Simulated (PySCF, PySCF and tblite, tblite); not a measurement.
# C₇H₁₃F: a path driven as ring inversion, and NMR exchange, part 4 of 4

PySCF and tblite. Atoms count from 0. The steps go on from the part before.

### 22 Single-point energy, saddle of leg 1: PBE0/cc-pVDZ

The job: settings as JSON, then the geometry in Å.

```
{"job": {"kind": "sp", "xc": "PBE0", "basis": "cc-pVDZ", "pop": false}, "charge": 0, "multiplicity": 1}
C      2.422710    -0.284062     0.074441
C      0.983819    -0.065419    -0.385858
C      0.373690     1.181571     0.244604
C     -0.986136     1.421433    -0.394361
C     -1.970996     0.319481    -0.004059
C     -1.363778    -1.077306     0.214779
F     -1.583373    -1.407457     1.553038
C      0.133978    -1.301234    -0.060386
H      3.048129     0.555085    -0.221998
H      2.465670    -0.377708     1.157490
H      2.832230    -1.190063    -0.366920
H      0.991792     0.081587    -1.472326
H      1.026322     2.039820     0.075182
H      0.263728     1.042087     1.321425
H     -0.864338     1.446498    -1.479975
H     -1.393997     2.385928    -0.087279
H     -2.444570     0.589931     0.942234
H     -2.760805     0.256797    -0.753982
H     -1.949935    -1.823696    -0.335923
H      0.532818    -1.763974     0.845592
H      0.243040    -2.029300    -0.865718
```

Output:

```text
coarse grid: 16752 points
cycle   1  E = -373.9108741838  dE =  8.886e-01  |g| = 5.991e-01  |ddm| = 8.031e+00
cycle   2  E = -373.8751972877  dE =  3.568e-02  |g| = 7.696e-01  |ddm| = 2.084e+00
cycle   3  E = -373.9881123489  dE = -1.129e-01  |g| = 6.598e-02  |ddm| = 1.072e+00
cycle   4  E = -373.9888256817  dE = -7.133e-04  |g| = 3.190e-02  |ddm| = 1.404e-01
cycle   5  E = -373.9890469121  dE = -2.212e-04  |g| = 6.089e-03  |ddm| = 5.317e-02
cycle   6  E = -373.9890547327  dE = -7.821e-06  |g| = 1.930e-03  |ddm| = 1.078e-02
final grid: 159896 points
cycle   7  E = -374.0036748299  dE = -4.927e-05  |g| = 1.145e-02  |ddm| = 8.085e-02
cycle   8  E = -374.0036529711  dE =  2.186e-05  |g| = 1.517e-02  |ddm| = 4.376e-02
cycle   9  E = -374.0037082396  dE = -5.527e-05  |g| = 1.227e-03  |ddm| = 2.361e-02
cycle  10  E = -374.0037085082  dE = -2.687e-07  |g| = 3.247e-04  |ddm| = 2.033e-03
cycle  11  E = -374.0037085272  dE = -1.899e-08  |g| = 6.530e-05  |ddm| = 4.848e-04
cycle  12  E = -374.0037085280  dE = -8.388e-10  |g| = 2.522e-05  |ddm| = 1.255e-04
converged SCF energy = -374.0037085280
```

Run time: 24 s. Hardware: 1 thread of Arm Neoverse N1, shared host; peak memory 0.67 GiB.

Key values: HOMO -8.17 eV, LUMO 1.59 eV; dipole 1.72 D.

**Single-point energy, minimum 1: PBE0/cc-pVDZ**

The job: settings as JSON, then the geometry in Å.

```
{"job": {"kind": "sp", "xc": "PBE0", "basis": "cc-pVDZ", "pop": false}, "charge": 0, "multiplicity": 1}
C      2.214077    -0.427924     0.464320
C      1.051474    -0.068464    -0.457584
C      0.394407     1.239803     0.001198
C     -1.028642     1.341516    -0.535001
C     -1.912342     0.301107     0.157640
C     -1.150786    -0.997489     0.440255
F     -0.679369    -0.977667     1.745764
C      0.015933    -1.208290    -0.516927
H      2.916138     0.400933     0.525891
H      1.847535    -0.645666     1.464228
H      2.746015    -1.300864     0.091467
H      1.446744     0.075899    -1.469534
H      0.992368     2.087508    -0.337324
H      0.362534     1.267975     1.091837
H     -1.021682     1.172994    -1.614017
H     -1.433342     2.339147    -0.358682
H     -2.262501     0.690596     1.115449
H     -2.788096     0.082124    -0.454545
H     -1.831205    -1.859157     0.406717
H      0.502393    -2.156628    -0.283133
H     -0.407454    -1.287962    -1.519288
```

Output:

```text
coarse grid: 16752 points
cycle   1  E = -373.9236606502  dE =  9.026e-01  |g| = 5.856e-01  |ddm| = 8.044e+00
cycle   2  E = -373.8893824989  dE =  3.428e-02  |g| = 7.488e-01  |ddm| = 2.071e+00
cycle   3  E = -373.9986530807  dE = -1.093e-01  |g| = 6.450e-02  |ddm| = 1.072e+00
cycle   4  E = -373.9993055982  dE = -6.525e-04  |g| = 3.055e-02  |ddm| = 1.293e-01
cycle   5  E = -373.9995016935  dE = -1.961e-04  |g| = 6.328e-03  |ddm| = 5.126e-02
cycle   6  E = -373.9995097109  dE = -8.017e-06  |g| = 1.915e-03  |ddm| = 1.068e-02
final grid: 159896 points
cycle   7  E = -374.0119387029  dE = -5.251e-05  |g| = 1.232e-02  |ddm| = 8.536e-02
cycle   8  E = -374.0119112813  dE =  2.742e-05  |g| = 1.666e-02  |ddm| = 4.667e-02
cycle   9  E = -374.0119770035  dE = -6.572e-05  |g| = 1.150e-03  |ddm| = 2.543e-02
cycle  10  E = -374.0119772428  dE = -2.393e-07  |g| = 3.405e-04  |ddm| = 2.014e-03
cycle  11  E = -374.0119772634  dE = -2.064e-08  |g| = 6.553e-05  |ddm| = 4.965e-04
cycle  12  E = -374.0119772643  dE = -8.500e-10  |g| = 2.460e-05  |ddm| = 1.261e-04
converged SCF energy = -374.0119772643
```

It took 25 s on 1 thread of Arm Neoverse N1, shared host; peak memory 0.67 GiB.

This run: HOMO -8.11 eV, LUMO 1.60 eV; dipole 1.62 D.

### 23 Single-point energy, minimum 2: PBE0/cc-pVDZ

The job: settings as JSON, then the geometry in Å.

```
{"job": {"kind": "sp", "xc": "PBE0", "basis": "cc-pVDZ", "pop": false}, "charge": 0, "multiplicity": 1}
C      1.808385    -0.307882     0.884147
C      1.111257    -0.050638    -0.451278
C      0.442777     1.340647    -0.489365
C     -1.084519     1.271174    -0.453132
C     -1.545568     0.252899     0.581884
C     -1.117030    -1.156252     0.167301
F     -0.832871    -1.895123     1.307256
C      0.096876    -1.155550    -0.762651
H      2.559331     0.456968     1.072091
H      1.100807    -0.307234     1.707530
H      2.304427    -1.276126     0.869068
H      1.879794    -0.091018    -1.231569
H      0.749627     1.879005    -1.387775
H      0.787372     1.920474     0.368684
H     -1.477188     0.993330    -1.433387
H     -1.485879     2.255525    -0.206431
H     -1.088247     0.484900     1.545312
H     -2.628235     0.294222     0.710332
H     -1.943318    -1.697023    -0.313366
H      0.582468    -2.130436    -0.688420
H     -0.258763    -1.038871    -1.787599
```

Output:

```text
coarse grid: 16752 points
cycle   1  E = -373.9195918198  dE =  8.996e-01  |g| = 5.870e-01  |ddm| = 8.057e+00
cycle   2  E = -373.8881975404  dE =  3.139e-02  |g| = 7.416e-01  |ddm| = 2.074e+00
cycle   3  E = -373.9943816540  dE = -1.062e-01  |g| = 6.028e-02  |ddm| = 1.066e+00
cycle   4  E = -373.9949436485  dE = -5.620e-04  |g| = 2.988e-02  |ddm| = 1.245e-01
cycle   5  E = -373.9951310145  dE = -1.874e-04  |g| = 6.815e-03  |ddm| = 5.068e-02
cycle   6  E = -373.9951407391  dE = -9.725e-06  |g| = 1.820e-03  |ddm| = 1.147e-02
final grid: 159896 points
cycle   7  E = -374.0087514963  dE = -5.981e-05  |g| = 1.224e-02  |ddm| = 8.674e-02
cycle   8  E = -374.0087230336  dE =  2.846e-05  |g| = 1.677e-02  |ddm| = 4.662e-02
cycle   9  E = -374.0087890008  dE = -6.597e-05  |g| = 1.219e-03  |ddm| = 2.543e-02
cycle  10  E = -374.0087892679  dE = -2.670e-07  |g| = 3.687e-04  |ddm| = 2.166e-03
cycle  11  E = -374.0087892919  dE = -2.405e-08  |g| = 6.693e-05  |ddm| = 5.454e-04
cycle  12  E = -374.0087892929  dE = -9.275e-10  |g| = 2.175e-05  |ddm| = 1.236e-04
converged SCF energy = -374.0087892929
```

Run time: 25 s. Hardware: 1 thread of Arm Neoverse N1, shared host; peak memory 0.67 GiB.

This run: HOMO -8.05 eV, LUMO 1.57 eV; dipole 1.74 D.

Single-point energy, saddle of leg 3: PBE0/cc-pVDZ:

The job: settings as JSON, then the geometry in Å.

```
{"job": {"kind": "sp", "xc": "PBE0", "basis": "cc-pVDZ", "pop": false}, "charge": 0, "multiplicity": 1}
C      1.763907    -0.089332     0.970854
C      1.122311    -0.076152    -0.417255
C      0.392170     1.235553    -0.736150
C     -1.028056     1.351237    -0.150322
C     -1.456616     0.134907     0.663017
C     -1.215267    -1.149847    -0.116141
F     -1.474916    -2.224841     0.724681
C      0.209042    -1.282267    -0.672645
H      2.443691     0.754638     1.070837
H      1.036612    -0.033304     1.772740
H      2.338928    -1.003735     1.102454
H      1.952808    -0.156459    -1.130051
H      0.328532     1.323847    -1.822675
H      1.006865     2.065827    -0.385197
H     -1.741574     1.484404    -0.966392
H     -1.099802     2.234255     0.485930
H     -0.913742     0.083322     1.605380
H     -2.518677     0.209845     0.906615
H     -1.952856    -1.241242    -0.924367
H      0.658590    -2.173513    -0.231352
H      0.148052    -1.447143    -1.749958
```

Output:

```text
coarse grid: 16752 points
cycle   1  E = -373.9164878812  dE =  8.880e-01  |g| = 5.857e-01  |ddm| = 8.050e+00
cycle   2  E = -373.8881694995  dE =  2.832e-02  |g| = 7.322e-01  |ddm| = 2.070e+00
cycle   3  E = -373.9903285035  dE = -1.022e-01  |g| = 5.923e-02  |ddm| = 1.056e+00
cycle   4  E = -373.9908694121  dE = -5.409e-04  |g| = 3.017e-02  |ddm| = 1.258e-01
cycle   5  E = -373.9910630693  dE = -1.937e-04  |g| = 6.746e-03  |ddm| = 5.133e-02
cycle   6  E = -373.9910728698  dE = -9.800e-06  |g| = 1.793e-03  |ddm| = 1.140e-02
final grid: 159896 points
cycle   7  E = -374.0043926899  dE = -4.961e-05  |g| = 1.190e-02  |ddm| = 8.134e-02
cycle   8  E = -374.0043646390  dE =  2.805e-05  |g| = 1.642e-02  |ddm| = 4.484e-02
cycle   9  E = -374.0044280507  dE = -6.341e-05  |g| = 1.225e-03  |ddm| = 2.475e-02
cycle  10  E = -374.0044283185  dE = -2.678e-07  |g| = 3.295e-04  |ddm| = 2.118e-03
cycle  11  E = -374.0044283377  dE = -1.917e-08  |g| = 5.881e-05  |ddm| = 4.827e-04
cycle  12  E = -374.0044283384  dE = -7.235e-10  |g| = 2.034e-05  |ddm| = 1.161e-04
converged SCF energy = -374.0044283384
```

Run time: 25 s. Hardware: 1 thread of Arm Neoverse N1, shared host; peak memory 0.67 GiB.

Key values: HOMO -8.16 eV, LUMO 1.41 eV; dipole 1.83 D.

### 24 Single-point energy, minimum 3: PBE0/cc-pVDZ

The job: settings as JSON, then the geometry in Å.

```
{"job": {"kind": "sp", "xc": "PBE0", "basis": "cc-pVDZ", "pop": false}, "charge": 0, "multiplicity": 1}
C      2.269042     0.143710     0.432099
C      1.049146    -0.069723    -0.461243
C      0.184615     1.201765    -0.542124
C     -0.941805     1.170245     0.485901
C     -1.932771     0.050682     0.152548
C     -1.212094    -1.161909    -0.443230
F     -1.896714    -2.315253    -0.090415
C      0.221525    -1.253389     0.059242
H      2.918923     0.910360     0.016386
H      1.963372     0.455618     1.428293
H      2.840174    -0.777543     0.521562
H      1.403982    -0.309743    -1.469198
H     -0.254908     1.291546    -1.537631
H      0.812540     2.079352    -0.381093
H     -1.465586     2.127062     0.498799
H     -0.517610     1.017190     1.479106
H     -2.452178    -0.272995     1.056173
H     -2.685495     0.409493    -0.551084
H     -1.228993    -1.143881    -1.540489
H      0.205999    -1.256666     1.150509
H      0.661253    -2.197083    -0.267401
```

Output:

```text
coarse grid: 16752 points
cycle   1  E = -373.9227200884  dE =  9.009e-01  |g| = 5.817e-01  |ddm| = 8.061e+00
cycle   2  E = -373.8973117644  dE =  2.541e-02  |g| = 7.185e-01  |ddm| = 2.086e+00
cycle   3  E = -373.9957875400  dE = -9.848e-02  |g| = 5.835e-02  |ddm| = 1.061e+00
cycle   4  E = -373.9963004753  dE = -5.129e-04  |g| = 3.082e-02  |ddm| = 1.277e-01
cycle   5  E = -373.9965051891  dE = -2.047e-04  |g| = 6.344e-03  |ddm| = 5.235e-02
cycle   6  E = -373.9965138261  dE = -8.637e-06  |g| = 1.869e-03  |ddm| = 1.137e-02
final grid: 159896 points
cycle   7  E = -374.0098988887  dE = -6.010e-05  |g| = 1.193e-02  |ddm| = 9.021e-02
cycle   8  E = -374.0098717092  dE =  2.718e-05  |g| = 1.643e-02  |ddm| = 4.508e-02
cycle   9  E = -374.0099341950  dE = -6.249e-05  |g| = 1.333e-03  |ddm| = 2.489e-02
cycle  10  E = -374.0099345216  dE = -3.266e-07  |g| = 3.370e-04  |ddm| = 2.373e-03
cycle  11  E = -374.0099345419  dE = -2.030e-08  |g| = 6.705e-05  |ddm| = 5.194e-04
cycle  12  E = -374.0099345428  dE = -9.650e-10  |g| = 2.294e-05  |ddm| = 1.295e-04
converged SCF energy = -374.0099345428
```

Wall time 24 s (1 thread of Arm Neoverse N1, shared host); peak memory 0.67 GiB.

Key values: HOMO -8.24 eV, LUMO 1.60 eV; dipole 1.86 D.

**Single-point energy, minimum 4: PBE0/cc-pVDZ**

The job: settings as JSON, then the geometry in Å.

```
{"job": {"kind": "sp", "xc": "PBE0", "basis": "cc-pVDZ", "pop": false}, "charge": 0, "multiplicity": 1}
C      2.412381     0.066308    -0.123585
C      0.909618     0.026993    -0.384580
C      0.239613     1.330798     0.079599
C     -1.230885     1.121528     0.460422
C     -1.857352     0.029581    -0.399120
C     -1.195004    -1.320339    -0.117240
F     -1.892881    -1.962978     0.896701
C      0.263399    -1.167491     0.316472
H      2.856851     0.935552    -0.602943
H      2.612093     0.122104     0.944367
H      2.894295    -0.826148    -0.516362
H      0.753967    -0.091871    -1.462632
H      0.313445     2.071146    -0.719103
H      0.778149     1.727538     0.942238
H     -1.782150     2.054994     0.338756
H     -1.311712     0.827564     1.508070
H     -2.923990    -0.060358    -0.187783
H     -1.740719     0.276664    -1.455148
H     -1.287517    -1.982392    -0.987827
H      0.289211    -1.015259     1.396953
H      0.814389    -2.083403     0.097875
```

Output:

```text
coarse grid: 16752 points
cycle   1  E = -373.9217521231  dE =  9.018e-01  |g| = 5.890e-01  |ddm| = 8.060e+00
cycle   2  E = -373.8919054128  dE =  2.985e-02  |g| = 7.402e-01  |ddm| = 2.077e+00
cycle   3  E = -373.9966598748  dE = -1.048e-01  |g| = 6.211e-02  |ddm| = 1.062e+00
cycle   4  E = -373.9972661545  dE = -6.063e-04  |g| = 3.104e-02  |ddm| = 1.329e-01
cycle   5  E = -373.9974744126  dE = -2.083e-04  |g| = 6.222e-03  |ddm| = 5.291e-02
cycle   6  E = -373.9974824823  dE = -8.070e-06  |g| = 2.018e-03  |ddm| = 1.109e-02
final grid: 159896 points
cycle   7  E = -374.0113672621  dE = -5.638e-05  |g| = 1.162e-02  |ddm| = 8.843e-02
cycle   8  E = -374.0113429466  dE =  2.432e-05  |g| = 1.573e-02  |ddm| = 4.403e-02
cycle   9  E = -374.0114009022  dE = -5.796e-05  |g| = 1.254e-03  |ddm| = 2.409e-02
cycle  10  E = -374.0114011936  dE = -2.914e-07  |g| = 3.313e-04  |ddm| = 2.222e-03
cycle  11  E = -374.0114012134  dE = -1.985e-08  |g| = 6.709e-05  |ddm| = 5.080e-04
cycle  12  E = -374.0114012144  dE = -9.126e-10  |g| = 2.472e-05  |ddm| = 1.256e-04
converged SCF energy = -374.0114012144
```

It took 25 s on 1 thread of Arm Neoverse N1, shared host; peak memory 0.67 GiB.

In short: HOMO -8.28 eV, LUMO 1.64 eV; dipole 1.77 D.

### 25 Second level: PBE0/cc-pVDZ + D3(BJ)

The job: settings as JSON, then the geometry in Å.

```
{"job": {"smiles": "C[C@@H]1CCC[C@H](F)C1", "charge": 0, "mult": 1, "motion": "ring", "what": "6-membered ring", "atoms": [1, 2, 3, 4, 5, 7], "ring": [1, 2, 3, 4, 5, 7], "study": "path", "level": {"kind": "nmr", "xc": "PBE0", "basis": "cc-pVDZ", "wide": true}, "fields": [360, 700, 900], "first": 5, "seed": 453, "kind": "pathvar"}, "charge": 0, "multiplicity": 1}
C      2.421323    -0.248586     0.063741
C      0.960283    -0.114339    -0.355510
C      0.389502     1.239412     0.071099
C     -1.075790     1.370443    -0.335221
C     -1.904441     0.245436     0.276447
C     -1.338113    -1.099937    -0.157183
F     -2.075842    -2.118542     0.427029
C      0.122252    -1.240759     0.251172
H      3.020171     0.542604    -0.381223
H      2.513371    -0.180977     1.145615
H      2.825360    -1.206308    -0.255641
H      0.900443    -0.187377    -1.447724
H      0.971328     2.042580    -0.385322
H      0.475582     1.339451     1.155403
H     -1.156404     1.328372    -1.424127
H     -1.468492     2.334676    -0.007963
H     -1.870057     0.303996     1.366405
H     -2.948200     0.321249    -0.033355
H     -1.453943    -1.237580    -1.240834
H      0.185035    -1.203967     1.341034
H      0.497712    -2.212906    -0.074312
```

Output:

```text
stationary points (kcal/mol above the start)
  n  kind          group   xTB      DFT    lowest mode
  0  minimum      C1       0.00     0.00     142.9
  1  saddle       C1       8.93    11.20    -114.0
  2  intermediate C1       5.34     5.69      85.5
  3  intermediate C1       6.16     7.51      78.8
  4  saddle       C1       8.99    10.38     -95.4
  5  intermediate C1       5.02     7.03      78.8
  6  intermediate C1       4.71     6.21      73.1
  7  saddle       C1       9.78    11.82    -122.3
  8  minimum      C1       2.42     1.32     123.3

GFN2-xTB energies: T/K, barrier G, reaction G (kcal/mol), k forward, k back (1/s)
 150.00     9.92     2.66     0.0102       77.5
 200.00    10.01     2.69       41.7   3.65e+04
 250.00    10.13     2.73   5.85e+03   1.42e+06
 298.15    10.28     2.77   1.39e+05   1.48e+07
 350.00    10.46     2.81   1.55e+06   8.86e+07
 400.00    10.66     2.86   8.72e+06   3.18e+08
 500.00    11.10     2.96   9.54e+07   1.87e+09

PBE/pcSseg-1 + D3(BJ) energies: T/K, barrier G, reaction G (kcal/mol), k forward, k back (1/s)
 150.00    11.43     1.65   6.48e-05     0.0167
 200.00    11.52     1.68      0.948       65.5
 250.00    11.64     1.72        287   9.12e+03
 298.15    11.78     1.76   1.12e+04   2.17e+05
 350.00    11.97     1.80   1.84e+05   2.45e+06
 400.00    12.16     1.85   1.35e+06   1.39e+07
 500.00    12.60     1.95   2.17e+07   1.54e+08

PBE0/cc-pVDZ + D3(BJ) energies: T/K, barrier G, reaction G (kcal/mol), k forward, k back (1/s)
 150.00    11.96     1.56    1.1e-05    0.00208
 200.00    12.05     1.59      0.249       13.7
 250.00    12.17     1.63       98.3   2.61e+03
 298.15    12.31     1.67   4.55e+03   7.58e+04
 350.00    12.50     1.71   8.51e+04   9.99e+05
 400.00    12.69     1.76    6.9e+05   6.31e+06
 500.00    13.14     1.86   1.26e+07   8.18e+07
```

Run time: 15 min. Hardware: 1 thread of Arm Neoverse N1, shared host; peak memory 0.9 GiB. This counts the runs that the step sums up.

Barriers by level (kcal/mol; entropies in cal/(mol K)). Zero-point and thermal terms come from xTB in every row. ΔG‡ leaves symmetry out; the rate counts one path and all 3 saddles; effective ΔG‡, where given, is the barrier that would give that rate by Eyring's equation alone:

```
                level    ΔE‡  with zero-point    ΔH‡   ΔS‡  ΔG‡ (298 K)  ΔE of reaction  k at 298 K (1/s)  effective ΔG‡
             GFN2-xTB   9.78             9.90   9.48  -2.7        10.28            2.42           1.4e+05          10.44
PBE/pcSseg-1 + D3(BJ)  11.29            11.41  10.98  -2.7        11.78            1.41           1.1e+04          11.93
PBE0/cc-pVDZ + D3(BJ)  11.82            11.94  11.51  -2.7        12.31            1.32           4.6e+03          12.46
```

### 26 Outcome

What follows sums up all 4 parts.

| quantity | value |
| --- | --- |
| barrier (PBE/pcSseg-1 + D3(BJ)) | ΔE‡ 11.3, ΔG‡(298 K) 11.8 kcal/mol |
| barrier (GFN2-xTB) | ΔE‡ 9.8 kcal/mol |
| rate at 298 K | 1.1e+04 s⁻¹ |
| end of the path | 1.4 kcal/mol from the start |

In words: The barrier is 11.3 kcal/mol at the DFT level (xTB: 9.8); with thermal terms and the count of paths the DFT value gives a rate of 1.1e+04 s⁻¹ at 298 K. An error of 1.4 kcal/mol changes that rate tenfold. It was not proven that each saddle links the two ends. Low legs of the path were not refined. PBE0/cc-pVDZ + D3(BJ) moves the barrier from 11.3 to 11.8 kcal/mol.
